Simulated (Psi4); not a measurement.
# Si2NH6Cl (SMILES N[SiH]([SiH3])Cl) at TPSS/6-31G(d) (spherical functions)

Aim: the energy change on altering one bond length of Si2NH6Cl at TPSS/6-31G* (spherical functions), from 2 runs. Input form: a Python script.

Program for the calculation: Psi4 1.11.

## Step 1: Starting point

Si2NH6Cl: 10 atoms, total charge 0, spin state singlet. As SMILES, `N[SiH]([SiH3])Cl`. The shape is that of a PBE0-D4/def2-TZVP optimisation. This is one conformer, not always the lowest.

Bond lengths: N1–Si2 1.706 Å, Si2–Si3 2.336 Å, Si2–Cl4 2.083 Å, N1–H5 1.008 Å, N1–H6 1.008 Å, Si2–H7 1.482 Å, Si3–H8 1.486 Å, Si3–H9 1.489 Å, Si3–H10 1.488 Å. Some angles: N1–Si2–Si3 109.4°, N1–Si2–Cl4 114.5°, Si3–Si2–Cl4 106.1°, N1–Si2–H7 107.1°, Si3–Si2–H7 114.7°, Cl4–Si2–H7 105.1°, Si2–N1–H5 120.5°, Si2–N1–H6 120.3°, Si2–Si3–H8 110.2°, Si2–Si3–H9 108.8°.

## Step 2: Energy and forces at TPSS/6-31G(d) (spherical functions)

clh6nsi2.xyz reads:

```xyz
10
ClH6NSi2
N     -0.500400     1.640400    -0.476600
Si    -0.088700     0.024400    -0.834700
Si     0.678000    -1.030800     1.103600
Cl    -1.669600    -1.135800    -1.538400
H     -1.066800     1.857300     0.327900
H     -0.657600     2.302300    -1.220500
H      0.889100     0.060000    -1.948200
H      0.872200    -2.482600     0.855100
H     -0.336100    -0.853800     2.179500
H      1.962900    -0.432600     1.555400
```

calc.py reads:

```python
import psi4

psi4.set_memory('2200 MB')
psi4.set_num_threads(1)
psi4.set_output_file('run.log', False)

with open('clh6nsi2.xyz') as f:
    atoms = ''.join(f.readlines()[2:])
molecule = psi4.geometry('0 1\n' + atoms + 'symmetry c1')

options = {'basis': '6-31G*', 'reference': 'rks', 'puream': True, 'e_convergence': 1e-09, 'd_convergence': 1e-08, 'scf_type': 'pk', 'dft_radial_points': 99, 'dft_spherical_points': 590}
psi4.set_options(options)

E = psi4.gradient('TPSS')
print('gradient / Eh bohr^-1')
print(E.np.round(6))
for k, v in sorted(psi4.core.scalar_variables().items()):
    print(f'{k:45s} {v:18.10f}')
```

On the command line:

```sh
$ python calc.py
```

run.log:

```text
[...]
  Running in c1 symmetry.
[...]
  Nuclear repulsion =  274.285791659090762
[...]
  Multiplicity = 1
[...]
  Nalpha       = 29
  Nbeta        = 29
[...]
    Number of basis functions: 80
[...]
   @RKS iter   1: -1097.32209387428247   -9.35677e-02   1.00916e-02 ADIIS/DIIS
[...]
   @RKS iter  12: -1097.63282132898530   -1.59162e-12   4.09058e-09 DIIS
[...]
    Orbital Energies [Eh]
    ---------------------
    Doubly Occupied:
       1A   -100.963514     2A    -65.712081     3A    -65.664757
       4A    -14.114593     5A     -9.218771     6A     -6.996351
       7A     -6.990142     8A     -6.989876     9A     -5.144656
      10A     -5.107734    11A     -3.521485    12A     -3.518756
      13A     -3.517644    14A     -3.481765    15A     -3.481688
      16A     -3.481579    17A     -0.811638    18A     -0.751525
      19A     -0.522329    20A     -0.476860    21A     -0.463657
      22A     -0.381976    23A     -0.349480    24A     -0.325631
      25A     -0.323124    26A     -0.308463    27A     -0.280356
      28A     -0.254082    29A     -0.238222
[...]
  @RKS Final Energy: -1097.63282132898530
   => Energetics <=
    Nuclear Repulsion Energy =            274.2857916590907621
    One-Electron Energy =               -2062.9393087981443387
    Two-Electron Energy =                 770.4410588051075592
    DFT Exchange-Correlation Energy =     -79.4203629950392980
    Empirical Dispersion Energy =           0.0000000000000000
    VV10 Nonlocal Energy =                  0.0000000000000000
    Total Energy =                      -1097.6328213289853011
[...]
 Multipole Moments:
 ------------------------------------------------------------------------------------
     Multipole            Electronic (a.u.)      Nuclear  (a.u.)        Total (a.u.)
 ------------------------------------------------------------------------------------
 L = 1.  Multiply by 2.5417464519 to convert [e a0] to [Debye]
 Dipole X            :         -4.9897185            5.1239089            0.1341904
 Dipole Y            :         -2.4607927            3.3380572            0.8772644
 Dipole Z            :         -4.9721179            5.2462556            0.2741377
 Magnitude           :                                                    0.9288441
[...]
  -Total Gradient:
     Atom            X                  Y                   Z
    ------   -----------------  -----------------  -----------------
       1       -0.004870581569    -0.004312347421    -0.001975942781
       2       -0.008676795305     0.006824112714     0.000069820872
       3       -0.000615536032    -0.000099661395    -0.000661242403
       4        0.008071724678     0.006286044321     0.004551882422
       5        0.005177642416    -0.002386688149    -0.007191599788
       6        0.001684938485    -0.006340799772     0.006612912782
       7       -0.000012864247    -0.000647064063    -0.000016671873
       8       -0.000219191629    -0.000000166840    -0.000554167569
       9       -0.000441444426     0.000315913794    -0.000329164689
      10       -0.000087458356     0.000361413529    -0.000511624222
[...]
```

The script printed:

```text
gradient / Eh bohr^-1
[[-4.871e-03 -4.312e-03 -1.976e-03]
 [-8.677e-03  6.824e-03  7.000e-05]
 [-6.160e-04 -1.000e-04 -6.610e-04]
 [ 8.072e-03  6.286e-03  4.552e-03]
 [ 5.178e-03 -2.387e-03 -7.192e-03]
 [ 1.685e-03 -6.341e-03  6.613e-03]
 [-1.300e-05 -6.470e-04 -1.700e-05]
 [-2.190e-04 -0.000e+00 -5.540e-04]
 [-4.410e-04  3.160e-04 -3.290e-04]
 [-8.700e-05  3.610e-04 -5.120e-04]]
CURRENT ENERGY                                  -1097.6328213290
CURRENT REFERENCE ENERGY                        -1097.6328213290
DD SOLVATION ENERGY                                 0.0000000000
DFT FUNCTIONAL TOTAL ENERGY                     -1097.6328213290
DFT TOTAL ENERGY                                -1097.6328213290
DFT VV10 ENERGY                                     0.0000000000
DFT XC ENERGY                                     -79.4203629950
GRID ELECTRONS ALPHA                               28.9999990511
GRID ELECTRONS BETA                                28.9999990511
GRID ELECTRONS TOTAL                               57.9999981023
NUCLEAR REPULSION ENERGY                          274.2857916591
ONE-ELECTRON ENERGY                             -2062.9393087981
PCM POLARIZATION ENERGY                             0.0000000000
PE ENERGY                                           0.0000000000
SCF ITERATION ENERGY                            -1097.6328213290
SCF ITERATIONS                                     12.0000000000
SCF TOTAL ENERGY                                -1097.6328213290
TWO-ELECTRON ENERGY                               770.4410588051
XC GRID RADIAL POINTS                              99.0000000000
XC GRID SPHERICAL POINTS                          590.0000000000
XC GRID TOTAL POINTS                           550902.0000000000
```

Run time: 35 s. Hardware: 1 thread of Intel Xeon 6975P-C (Granite Rapids), shared host; peak memory 1.5 GiB.

## Step 3: The distorted shape at the same level

clh6nsi2.xyz reads:

```xyz
10
ClH6NSi2
N     -0.597501     2.366308    -0.352349
Si    -0.185801     0.750308    -0.710449
Si     0.580899    -0.304892     1.227851
Cl    -1.766701    -0.409892    -1.414149
H     -1.163901     2.583208     0.452151
H     -0.754701     3.028208    -1.096249
H      0.791999     0.785908    -1.823949
H      0.872200    -2.482600     0.855100
H     -0.433201    -0.127892     2.303751
H      1.865799     0.293308     1.679651
```

calc.py reads:

```python
import psi4

psi4.set_memory(2200000000)
psi4.set_num_threads(1)
psi4.core.set_output_file('run.log', False)

with open('clh6nsi2.xyz') as f:
    atoms = ''.join(f.readlines()[2:])
m = psi4.geometry('0 1\n' + atoms + 'symmetry c1')

psi4.set_options({
    'puream': True,
    'e_convergence': 1e-09,
    'd_convergence': 1e-08,
    'scf_type': 'pk',
    'dft_radial_points': 99,
    'dft_spherical_points': 590,
})

E, wfn = psi4.gradient("tpss/6-31G*", return_wfn=True)
print('gradient / Eh bohr^-1')
print(E.np.round(6))
print(f'energy = {wfn.energy():.10f} Eh')
for k, v in sorted(psi4.core.scalar_variables().items()):
    print(f'{k:45s} {v:18.10f}')
```

On the command line:

```sh
$ python calc.py
```

run.log (excerpt; [...] marks lines left out):

```text
[...]
  Running in c1 symmetry.
[...]
  Nuclear repulsion =  271.850120468950649
[...]
  Multiplicity = 1
[...]
  Nalpha       = 29
  Nbeta        = 29
[...]
    Number of basis functions: 80
[...]
   @RKS iter   1: -1097.22547148086142   -1.14970e-01   1.02813e-02 ADIIS/DIIS
[...]
   @RKS iter  13: -1097.56121718308668   -2.04636e-12   4.59989e-09 DIIS
[...]
  @RKS Final Energy: -1097.56121718308668
   => Energetics <=
    Nuclear Repulsion Energy =            271.8501204689506494
    One-Electron Energy =               -2057.5454824941903098
    Two-Electron Energy =                 767.4278544012224756
    DFT Exchange-Correlation Energy =     -79.2937095590694270
    Empirical Dispersion Energy =           0.0000000000000000
    VV10 Nonlocal Energy =                  0.0000000000000000
    Total Energy =                      -1097.5612171830866828
[...]
 Multipole Moments:
 ------------------------------------------------------------------------------------
     Multipole            Electronic (a.u.)      Nuclear  (a.u.)        Total (a.u.)
 ------------------------------------------------------------------------------------
 L = 1.  Multiply by 2.5417464519 to convert [e a0] to [Debye]
 Dipole X            :         -5.1773454            5.2107493            0.0334039
 Dipole Y            :         -1.3742485            2.6888555            1.3146070
 Dipole Z            :         -4.8584772            5.1351341            0.2766570
 Magnitude           :                                                    1.3438179
[...]
  -Total Gradient:
     Atom            X                  Y                   Z
    ------   -----------------  -----------------  -----------------
       1       -0.004887873008    -0.003021093426    -0.004201250204
       2       -0.006773117178     0.010426570583     0.005097282401
       3       -0.007276300470     0.049292403700     0.008819911321
       4        0.006982762071     0.004793046302     0.003519524229
       5        0.005494920202    -0.002648361539    -0.007084854271
       6        0.001014776934    -0.006363668329     0.006904497272
       7       -0.000202005096    -0.000583012388    -0.001057056908
       8        0.007512443533    -0.058980107271    -0.010695387243
       9       -0.001059943108     0.003551609129    -0.000542564137
      10       -0.000794038598     0.003531353360    -0.000766296932
[...]
```

Standard output:

```text
gradient / Eh bohr^-1
[[-0.004888 -0.003021 -0.004201]
 [-0.006773  0.010427  0.005097]
 [-0.007276  0.049292  0.00882 ]
 [ 0.006983  0.004793  0.00352 ]
 [ 0.005495 -0.002648 -0.007085]
 [ 0.001015 -0.006364  0.006904]
 [-0.000202 -0.000583 -0.001057]
 [ 0.007512 -0.05898  -0.010695]
 [-0.00106   0.003552 -0.000543]
 [-0.000794  0.003531 -0.000766]]
energy = -1097.5612171831 Eh
CURRENT ENERGY                                  -1097.5612171831
CURRENT REFERENCE ENERGY                        -1097.5612171831
DD SOLVATION ENERGY                                 0.0000000000
DFT FUNCTIONAL TOTAL ENERGY                     -1097.5612171831
DFT TOTAL ENERGY                                -1097.5612171831
DFT VV10 ENERGY                                     0.0000000000
DFT XC ENERGY                                     -79.2937095591
GRID ELECTRONS ALPHA                               28.9999992005
GRID ELECTRONS BETA                                28.9999992005
GRID ELECTRONS TOTAL                               57.9999984010
NUCLEAR REPULSION ENERGY                          271.8501204690
ONE-ELECTRON ENERGY                             -2057.5454824942
PCM POLARIZATION ENERGY                             0.0000000000
PE ENERGY                                           0.0000000000
SCF ITERATION ENERGY                            -1097.5612171831
SCF ITERATIONS                                     13.0000000000
SCF TOTAL ENERGY                                -1097.5612171831
TWO-ELECTRON ENERGY                               767.4278544012
XC GRID RADIAL POINTS                              99.0000000000
XC GRID SPHERICAL POINTS                          590.0000000000
XC GRID TOTAL POINTS                           551788.0000000000
```

Wall time 37 s (1 thread of Intel Xeon 6975P-C (Granite Rapids), shared host); peak memory 1.5 GiB.

## Step 4: Outcome

At TPSS/6-31G* (spherical functions):

| quantity | value |
| --- | --- |
| first shape: total energy | -1097.63282 Eh |
| first shape: dipole moment | 2.36 D |
| first shape: HOMO energy | -6.48 eV |
| first shape: LUMO energy | -0.47 eV |
| first shape: HOMO–LUMO gap | 6.01 eV |
| first shape: largest force on an atom | 0.576 eV/Å |
| distorted shape: total energy | -1097.56122 Eh |
| distorted shape: dipole moment | 3.42 D |
| distorted shape: HOMO energy | -6.61 eV |
| distorted shape: LUMO energy | -2.26 eV |
| distorted shape: HOMO–LUMO gap | 4.35 eV |
| distorted shape: largest force on an atom | 3.106 eV/Å |
| energy change with the Si3–H8 bond stretched from 1.486 to 2.228 Å | 1.948 eV |

In words: With the Si3–H8 bond stretched from 1.486 to 2.228 Å the energy rises by 1.95 eV (188 kJ/mol). The first shape isn't relaxed at this level, so the change isn't measured from a minimum. The largest force (first shape) is 0.58 eV/Å: the shape isn't a stationary point for this species at this level.
